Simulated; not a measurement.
# Ta3Ti: the cost of one run

Computed with an electronic-structure code (DFT PBEsol, scalar-relativistic, plane waves, PAW, unless a step's input says otherwise).

4 further runs of the same task are left out: 2 for a known fault of the program, 2 that didn't finish.

**1. The starting structure**

The structure is cubic, space group Pm-3m (No. 221). Conventional cell: a = 3.888 Å, b = 3.888 Å, c = 3.888 Å, α = 90.00°, β = 90.00°, γ = 90.00°. Around Ti (site symmetry m-3m) lie 12 Os at 2.75 Å. Os (site symmetry 4/mmm) has 4 Ti at 2.75 Å and 8 Os at 2.75 Å as nearest neighbours.

As a file:

```
CELL_PARAMETERS angstrom
3.88773 0.00000 0.00000
0.00000 3.88773 0.00000
0.00000 0.00000 3.88773
ATOMIC_POSITIONS crystal
Ti 0.00000 0.00000 0.00000
Os 0.50000 0.50000 0.00000
Os 0.50000 0.00000 0.50000
Os 0.00000 0.50000 0.50000
```

The structure comes from the Materials Project (structure only).

**2. Substitution of an element, cell strained: Os → Ta, first probe**

What differs from the listed cell: Ta takes all sites of Os, and lengths are scaled by 1.079 as a first guess of the size; strain xx, yy, zz, yz, xz, xy = -0.4, -0.4, -0.4, +0.0, +0.0, +0.0 %.

input.yaml reads:

```yaml
crystal:
  lattice:
    - [4.1802665186, 0.0, 0.0]
    - [0.0, 4.1802665186, 0.0]
    - [0.0, 0.0, 4.1802665186]
  atoms:
    - { symbol: Ti, position: [0.0, 0.0, 0.0] }
    - { symbol: Ta, position: [0.5, 0.5, 0.0] }
    - { symbol: Ta, position: [0.5, 0.0, 0.5] }
    - { symbol: Ta, position: [0.0, 0.5, 0.5] }
basis:
  ecutwfc: 420
kpoints:
  mp_grid: { grid: [4, 4, 4] }
hamiltonian:
  xc: pbesol
scf:
  occupations: { method: gaussian, width: 0.1 }
output:
  forces: true
  stress: true
  eigenvalues: true
```

Run with:

```bash
$ dft run input.yaml --threads 1 --pin off --max-ram 1331MiB --backend cpu --events-out ev --progress --plain --runs-dir out
```

What time and memory should one allow on 1 thread of an x86-64 CPU, shared host?

About 2.3 s, with a peak of 0.4 GiB.
